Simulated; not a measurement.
# MnSn3: one candidate structure, part 2 of 2

Aim: relax MnSn3 from this start, Cu3Au (L1_2) type (Pm-3m, No. 221), and see where it ends.

DFT PBE, scalar-relativistic, plane waves, PAW. Earlier steps stand in the parts before.

### 4 The relaxation

File input.yaml:

```yaml
crystal:
  lattice:
    - [4.589116261, 0.0, 0.0]
    - [0.0, 4.589116261, 0.0]
    - [0.0, 0.0, 4.589116261]
  atoms:
    - { symbol: Mn, position: [0.0, 0.0, 0.0], spin: 4.67 }
    - { symbol: Sn, position: [0.0, 0.5, 0.5] }
    - { symbol: Sn, position: [0.5, 0.0, 0.5] }
    - { symbol: Sn, position: [0.5, 0.5, 0.0] }
basis:
  ecutwfc: 420
kpoints:
  mp_grid: { grid: [10, 10, 10] }
hamiltonian:
  xc: pbe
scf:
  occupations: { method: gaussian, width: 0.1 }
output:
  forces: true
  stress: true
  eigenvalues: true
  populations: true
magnetization:
  spin_polarized: true
relax:
  adjacent_minimum: "off"
  f_tol: 0.01
  max_steps: 80
  cell: { stress_tol: 0.05 }
```

Command:

```bash
$ dft run input.yaml --threads 1 --pin off --max-ram 2560MiB --backend cpu --events-out ev --progress --plain --runs-dir out
```

What it wrote:

```text
Warning: RAYON_NUM_THREADS=1 ignored (pool sized by the plan → 1); use --threads N
Engine: dft, x86_64-unknown-linux-gnu
Pseudopotentials: kind: paw
Pseudopotential: Mn, paw, valence charge 15, recommended cutoff 420 eV (normal), Mn.paw
Pseudopotential: Sn, paw, valence charge 14, recommended cutoff 420 eV (normal), Sn.paw
Functional definition: PBE
  parameter kappa = 0.804
  parameter beta = 0.06672455060314922
  exchange = pbe_x(kappa = kappa, mu = beta*pi^2/3)
  correlation = pbe_c(beta = beta)
Crystal: 4 atoms, lattice volume = 96.647 Å³
Basis set: ecut = 420 eV, 1863 PW (Γ), exchange–correlation on 64×64×64 points (8 copies of the dense FFT grid, shifted against one another)
Bands: 38, of which v1, the nominal top of the filled ones, is band 29 counted from 1 (28 counted from 0)
Symmetry: 48 space group operations
Space group: Pm-3m (ITA 221), of the structure as read, at distance tolerance 4.6e-5 Å
Magnetic group: BNS 221.92 (UNI 1594), of the structure as read, at distance tolerance 4.6e-5 Å
k-points: 56 of 1000
Non-local potential: Mn, projectors of the file, l = 0: 3, l = 1: 2, l = 2: 3, l = 3: 1
Non-local potential: Sn, projectors of the file, l = 0: 2, l = 1: 2, l = 2: 2, l = 3: 2
PAW form: soft (Blöchl's): semilocal exchange-correlation on the pseudo side does not see the compensation charge
PAW one-centre angular grid: Mn, 590 points (default); XC on 64 Gauss nodes
PAW one-centre angular grid: Sn, 590 points (default); XC on 64 Gauss nodes
Initial density: superposition of atomic densities (chi_scale 0.1, normalization cell)
Starting moments: Σ|m| = 4.67 μB on 1 of 4 sites
Initial wavefunctions: pseudopotential atomic-orbital guess
Functional: x = pbe(κ = 0.804, μ = 0.2195149727645171), c = pbe(β = 0.06672455060314922)
iter 1 solved again at ethr=5.17e-4 eV; its pass at ethr=3.10e-3 eV (dr2=2.95e-1 eV) is discarded
SCF iter   1: F=—  HF=-21969.954767 eV  |F-HF|=—  |Δ(HF+E_count)|=         —  Δρ=1.25e-2 (↑7.96e-3 ↓1.25e-2)  dr2=2.96e-1  dr2_m=1.16e-2  M=4.397 μB ∫|m|=4.664 μB  β_m=0.30  ethr=5.17e-4  ⟨swp⟩=1.2  Hψ=23309  notcnv=0
Mixer restart at iter 1: flushing history
preconditioner: auto → Kerker (q_TF=auto, 2.498 Å⁻¹)  [metal: Δε(μ)=0.011 eV  Ē_g=17.543 eV  σ=0.100 eV  W_gap=0.06  n_scr=26 (ndim 8)  ℏωp=26.4 eV  f_vac=0.000  D(μ)=2.34/eV (n_scr^D=18)]
spin=Collinear: Kerker preconditioning applied to the charge; magnetization (m = ρ↑ − ρ↓) channel mixes plain (no charge-response kernel on spin).
SCF iter   2: F=—  HF=-21970.164864 eV  |F-HF|=—  |Δ(HF+E_count)|=         —  Δρ=1.38e-2 (↑5.21e-3 ↓1.38e-2)  dr2=1.85e-1  dr2_m=5.44e-2  M=4.243 μB ∫|m|=4.554 μB  β_m=0.30  ethr=5.17e-4  ⟨swp⟩=2.0  Hψ=5752  notcnv=0  defer=1
Mixer restart at iter 2: flushing history
SCF iter   3: F=—  HF=-21970.261060 eV  |F-HF|=—  |Δ(HF+E_count)|=   9.62e-2  Δρ=1.09e-2 (↑4.75e-3 ↓1.09e-2)  dr2=1.12e-1  dr2_m=4.02e-2  M=4.215 μB ∫|m|=4.545 μB  β_m=0.61  ethr=3.24e-4  ⟨swp⟩=2.0  Hψ=5660  notcnv=0  defer=94
SCF iter   4: F=—  HF=-21970.373302 eV  |F-HF|=—  |Δ(HF+E_count)|=   1.12e-1  Δρ=3.00e-3 (↑1.05e-3 ↓3.00e-3)  dr2=2.86e-2  dr2_m=1.26e-3  M=4.116 μB ∫|m|=4.516 μB  β_m=0.65  ethr=1.96e-4  ⟨swp⟩=2.5  Hψ=7293  notcnv=0  defer=137
SCF iter   5: F=—  HF=-21970.361824 eV  |F-HF|=—  |Δ(HF+E_count)|=   1.15e-2  Δρ=2.13e-3 (↑1.45e-3 ↓2.13e-3)  dr2=6.08e-3  dr2_m=2.98e-4  M=4.119 μB ∫|m|=4.527 μB  β_m=0.69  ethr=5.03e-5  ⟨swp⟩=2.1  Hψ=8326  notcnv=0  defer=184
SCF iter   6: F=—  HF=-21970.368233 eV  |F-HF|=—  |Δ(HF+E_count)|=   6.41e-3  Δρ=1.30e-3 (↑3.88e-4 ↓1.30e-3)  dr2=1.54e-3  dr2_m=2.97e-4  M=4.142 μB ∫|m|=4.541 μB  β_m=0.84  ethr=1.07e-5  ⟨swp⟩=2.0  Hψ=7902  notcnv=0  defer=157
SCF iter   7: F=—  HF=-21970.369681 eV  |F-HF|=—  |Δ(HF+E_count)|=   1.45e-3  Δρ=2.06e-4 (↑1.15e-4 ↓2.06e-4)  dr2=7.13e-5  dr2_m=1.03e-5  M=4.155 μB ∫|m|=4.548 μB  β_m=0.92  ethr=2.70e-6  ⟨swp⟩=2.0  Hψ=7601  notcnv=0  defer=154
SCF iter   8: F=—  HF=-21970.369684 eV  |F-HF|=—  |Δ(HF+E_count)|=   2.78e-6  Δρ=3.43e-5 (↑3.13e-5 ↓3.43e-5)  dr2=4.41e-6  dr2_m=2.12e-8  M=4.158 μB ∫|m|=4.550 μB  β_m=0.94  ethr=1.25e-7  ⟨swp⟩=2.1  Hψ=7211  notcnv=0  defer=154
SCF iter   9: F=—  HF=-21970.369683 eV  |F-HF|=—  |Δ(HF+E_count)|=   2.61e-7  Δρ=2.07e-5 (↑1.06e-5 ↓2.07e-5)  dr2=1.15e-6  dr2_m=3.26e-8  M=4.159 μB ∫|m|=4.550 μB  β_m=0.97  ethr=7.73e-9  ⟨swp⟩=2.3  Hψ=5685  notcnv=0  defer=154
SCF iter  10: F=—  HF=-21970.369683 eV  |F-HF|=—  |Δ(HF+E_count)|=   1.77e-8  Δρ=1.99e-6 (↑1.79e-6 ↓1.99e-6)  dr2=1.77e-8  dr2_m=5.86e-10  M=4.159 μB ∫|m|=4.550 μB  β_m=0.98  ethr=2.01e-9  ⟨swp⟩=1.8  Hψ=4749  notcnv=0  defer=154
SCF iter  11: F=-21970.369683 eV  HF=-21970.369683 eV  |F-HF|=8.73e-9  |Δ(HF+E_count)|=   3.27e-9  Δρ=1.94e-6 (↑9.26e-7 ↓1.94e-6)  dr2=1.03e-8  dr2_m=2.84e-10  M=4.159 μB ∫|m|=4.550 μB  ethr=3.10e-11  ⟨swp⟩=6.5  Hψ=14745  notcnv=0
SCF 1 converged in 11 iterations: F = -21970.369683 eV  dr2 = 1.03e-8
relax step   1: F+E_penalty+E_count = -21970.36968345 eV  Δ(F+E_penalty+E_count) = +0.000e0 eV  max|allowed force component| = 3.425e-29 eV/Å  Δτ_max = 0.0000 Å  P = +0.467 GPa  Ω = 96.647 Å³  (11 SCF iters, dr2 threshold 1.00e-7 eV, accepted)
[... 17 lines left out ...]
relax step   2: F+E_penalty+E_count = -21970.37054307 eV  Δ(F+E_penalty+E_count) = -8.596e-4 eV  max|allowed force component| = 1.377e-29 eV/Å  Δτ_max = 0.0000 Å  P = -0.134 GPa  Ω = 97.766 Å³  energy of the carried Pulay correction = -2.832e-4 eV  (8 SCF iters, dr2 threshold 4.00e-7 eV, accepted)
[... 12 lines left out ...]
relax step   3: F+E_penalty+E_count = -21970.37071324 eV  Δ(F+E_penalty+E_count) = -1.702e-4 eV  max|allowed force component| = 1.351e-29 eV/Å  Δτ_max = 0.0000 Å  P = -0.002 GPa  Ω = 97.514 Å³  energy of the carried Pulay correction = -2.198e-4 eV  (7 SCF iters, dr2 threshold 4.48e-8 eV, accepted)
[... 14 lines left out ...]
relax step   4: F+E_penalty+E_count = -21970.37093458 eV  Δ(F+E_penalty+E_count) = -2.213e-4 eV  max|allowed force component| = 8.612e-30 eV/Å  Δτ_max = 0.0000 Å  P = -0.003 GPa  Ω = 97.514 Å³  stress off target by 2.55e-3 GPa  SCF on the basis re-selected at this cell (its energy is not comparable with the rows above)  (9 SCF iters)
basis re-selected at this cell: Δ(F+E_penalty+E_count) = -2.213e-4 eV, ΔP = -0.001 GPa vs the last step (what re-selecting the basis moved, of the pressure what is left beyond the Pulay correction that the steps carried, after the strain that the cell walked since its last selection, with what the two solves' SCF thresholds leave and, on support functions, any second-order correction that the steps lacked; it is no measure of the basis error at this ecutwfc). This SCF's stress stands 2.55e-3 GPa from its target on what of the cell is left free (relax.cell.stress_tol is 5.00e-2 GPa) and its largest allowed force component is 8.61e-30 eV/Å (relax.f_tol is 1.00e-2 eV/Å): within both
SCF converged after 9 iterations
Magnetization: 4.1755 μB (30.5877 up, 26.4123 down)
Absolute magnetization: 4.5656 μB (∫|ρ↑−ρ↓|, with the PAW one-centre terms)
Spin contamination: 0.3211 ħ² per cell (⟨S²⟩ above its minimum at these occupations)
Per-site moments (μB) at R_I (Å): [(4.212834233048133, 1.3425533954179056), (-0.02778883125831354, 1.3425533954179056), (-0.027788831258313326, 1.3425533954179056), (-0.02778883125831293, 1.3425533954179056)]
Free energy (F): -21970.370935 eV
Harris-Foulkes:  -21970.370935 eV  (|F-HF|=0.00e0)
Internal energy: -21970.355151 eV  (E = F + TS)
E sigma→0 (E₀):  -21970.363043 eV
Entropy (-TS):   -0.015784 eV (-3.946 meV/atom)
Fermi energy:    11.569666 eV
--- Per-component energies (eV) ---
  E_band       = -515.571364
  E_kinetic    = 858.739517
  E_local      = -4639.022462  (includes V_loc(G=0)·N_el)
  E_nonlocal   = 154.310993
  E_hartree    = 2455.874058
  E_xc         = -1259.192054
  E_vxc        = -430.359343  (∫ρ·V_xc dr)
  E_paw        = -13713.161660  (= ΣΔE_a)
  E_vpaw       = -1370.988233  (= ΣTr[D̂ρ^β])
  E_aug_tail   = -0.000011  (compensation charges beyond the density's cutoff)
  E_ewald      = -5827.903532
  E_smearing   = -0.015784  (= −TS)
  E_closure    = -0.000000  (closes the sum)
  Σ components = -21970.370935   (vs F -21970.370935, Δ=0.00e0)
--- Forces (eV/Å), atoms counted from 1 ---
  atom   1  Mn    -0.00000000     0.00000000     0.00000000
  atom   2  Sn     0.00000000    -0.00000000     0.00000000
  atom   3  Sn    -0.00000000     0.00000000    -0.00000000
  atom   4  Sn    -0.00000000     0.00000000     0.00000000
  max |Σ_I F_I| component: 1.60e-29 eV/Å
--- Stress (GPa, compression-positive) ---
       -0.002550      -0.000000      -0.000000
       -0.000000      -0.002550      -0.000000
       -0.000000      -0.000000      -0.002550
  P = ⅓ Tr σ = -0.0026 GPa (-0.026 kbar)
--- Band table (eV; the first three rows and the last of 112) ---
  k-point 0 ↑: bands = ["-70.2138", "-38.9682", "-38.9682", "-38.9682", "-10.1533", "-10.1533", "-10.1533", "-10.1422", "-10.0196", "-10.0196", "-9.9453", "-9.9453", "-9.9453", "-9.9374", "-9.9374", "-9.8400", "-9.8389", "-9.8389", "-9.8389", "0.4380", "6.5462", "6.5462", "8.2401", "8.2401", "8.2401", "8.5600", "8.5600", "8.5600", "9.1440", "9.1440", "11.0922", "14.1463", "14.1463", "14.1463", "15.4687", "15.4687", "15.4687", "18.4866"]
[... 3 lines left out ...]
--- Relaxed structure (3 steps of the walk, 3 accepted, 1 SCFs on fresh bases) ---
  F+E_penalty+E_count = -21970.37093458 eV   max|allowed force component| = 8.612e-30 eV/Å   (the final SCF, on the basis selected at the relaxed cell)
  cell:  # Å, volume = 97.5142 Å³
    - [4.602805381842548, -7.52316384526264e-37, -3.2098832406453924e-35]
    - [-7.52316384526264e-37, 4.602805381842548, 0.0]
    - [-3.2098832406453924e-35, 0.0, 4.602805381842548]
  atoms:
    - { symbol: Mn, position: [1.049183456484223e-35, 6.010946886101274e-37, 4.371597735343309e-37] }
    - { symbol: Sn, position: [-3.497278188300889e-36, 0.5, 0.5] }
    - { symbol: Sn, position: [0.5, 1.6393491506695008e-37, 0.5] }
    - { symbol: Sn, position: [0.5, 0.5, -2.1857988677432095e-37] }
--- Löwdin populations: 4 sites ---
  site symbol       q [e]    m [muB]
     0     Mn     14.2041     4.3041
     1     Sn     14.1873    -0.0529
     2     Sn     14.1873    -0.0529
     3     Sn     14.1873    -0.0529
  spilling = 0.004105 (of n_electrons = 57.000000)
```

It took 2.7 min on 1 thread of Intel Xeon Platinum 8259CL at 2.50GHz (Skylake/Cascade Lake), shared host; peak memory 0.65 GiB.

Relaxation path:

| step | E - E(step 1) (eV/cell) | largest force component (eV/Å) | pressure (GPa) | volume (Å³) |
| --- | --- | --- | --- | --- |
| 1 | 0.0000 | 0.0000 | 0.47 | 96.65 |
| 2 | -0.0009 | 0.0000 | -0.13 | 97.77 |
| 3 | -0.0010 | 0.0000 | 0.00 | 97.51 |
| 4 | -0.0013 | 0.0000 | 0.00 | 97.51 |

Step 1 is the start. Step 4 repeats the geometry before it on a plane-wave basis chosen anew for that cell, so its energy need not be comparable with the rows above.

|  | before | after | change |
| --- | --- | --- | --- |
| a (Å) | 4.589 | 4.603 | +0.3 % |
| b (Å) | 4.589 | 4.603 | +0.3 % |
| c (Å) | 4.589 | 4.603 | +0.3 % |
| volume (Å³/atom) | 24.16 | 24.38 | +0.9 % |
| shortest distance (Å) | 3.245 | 3.255 | +0.3 % |
| space group (0.01 Å) | Pm-3m | Pm-3m | same |

Forces and stress were held to the start's 48 operations: a distortion of lower symmetry was not tested.

Per atom:

| atom | moment in the atom's sphere (μB) | Löwdin electrons |
| --- | --- | --- |
| Mn1 | 4.21 | 14.20 |
| Sn2 | -0.03 | 14.19 |
| Sn3 | -0.03 | 14.19 |
| Sn4 | -0.03 | 14.19 |

The Löwdin counts miss 0.23 of the 57 electrons, which the atomic orbitals do not span, so they are no charges.

### 5 Results

This closing draws on all 2 parts. Changes of volume or cell count from the first structure of part 1.

Formation energies count from the elements, computed with the same settings in runs not shown here.

```
                          quantity                                                                      value
                              cell  a = 4.603 Å, b = 4.603 Å, c = 4.603 Å, α = 90.00°, β = 90.00°, γ = 90.00°
                       space group                                                            Pm-3m (No. 221)
                            volume                                                              24.38 Å³/atom
                   gap on the mesh                                                               none (metal)
formation energy from the elements                                                             +0.284 eV/atom
                    largest moment                                                                    4.21 μB
```

In words: The space group stayed Pm-3m, and from the first guess the volume went from 22.04 to 24.38 Å³/atom. The formation energy of +0.28 eV/atom is positive, so the elements lie lower than this structure; another structure of the compound can lie lower.
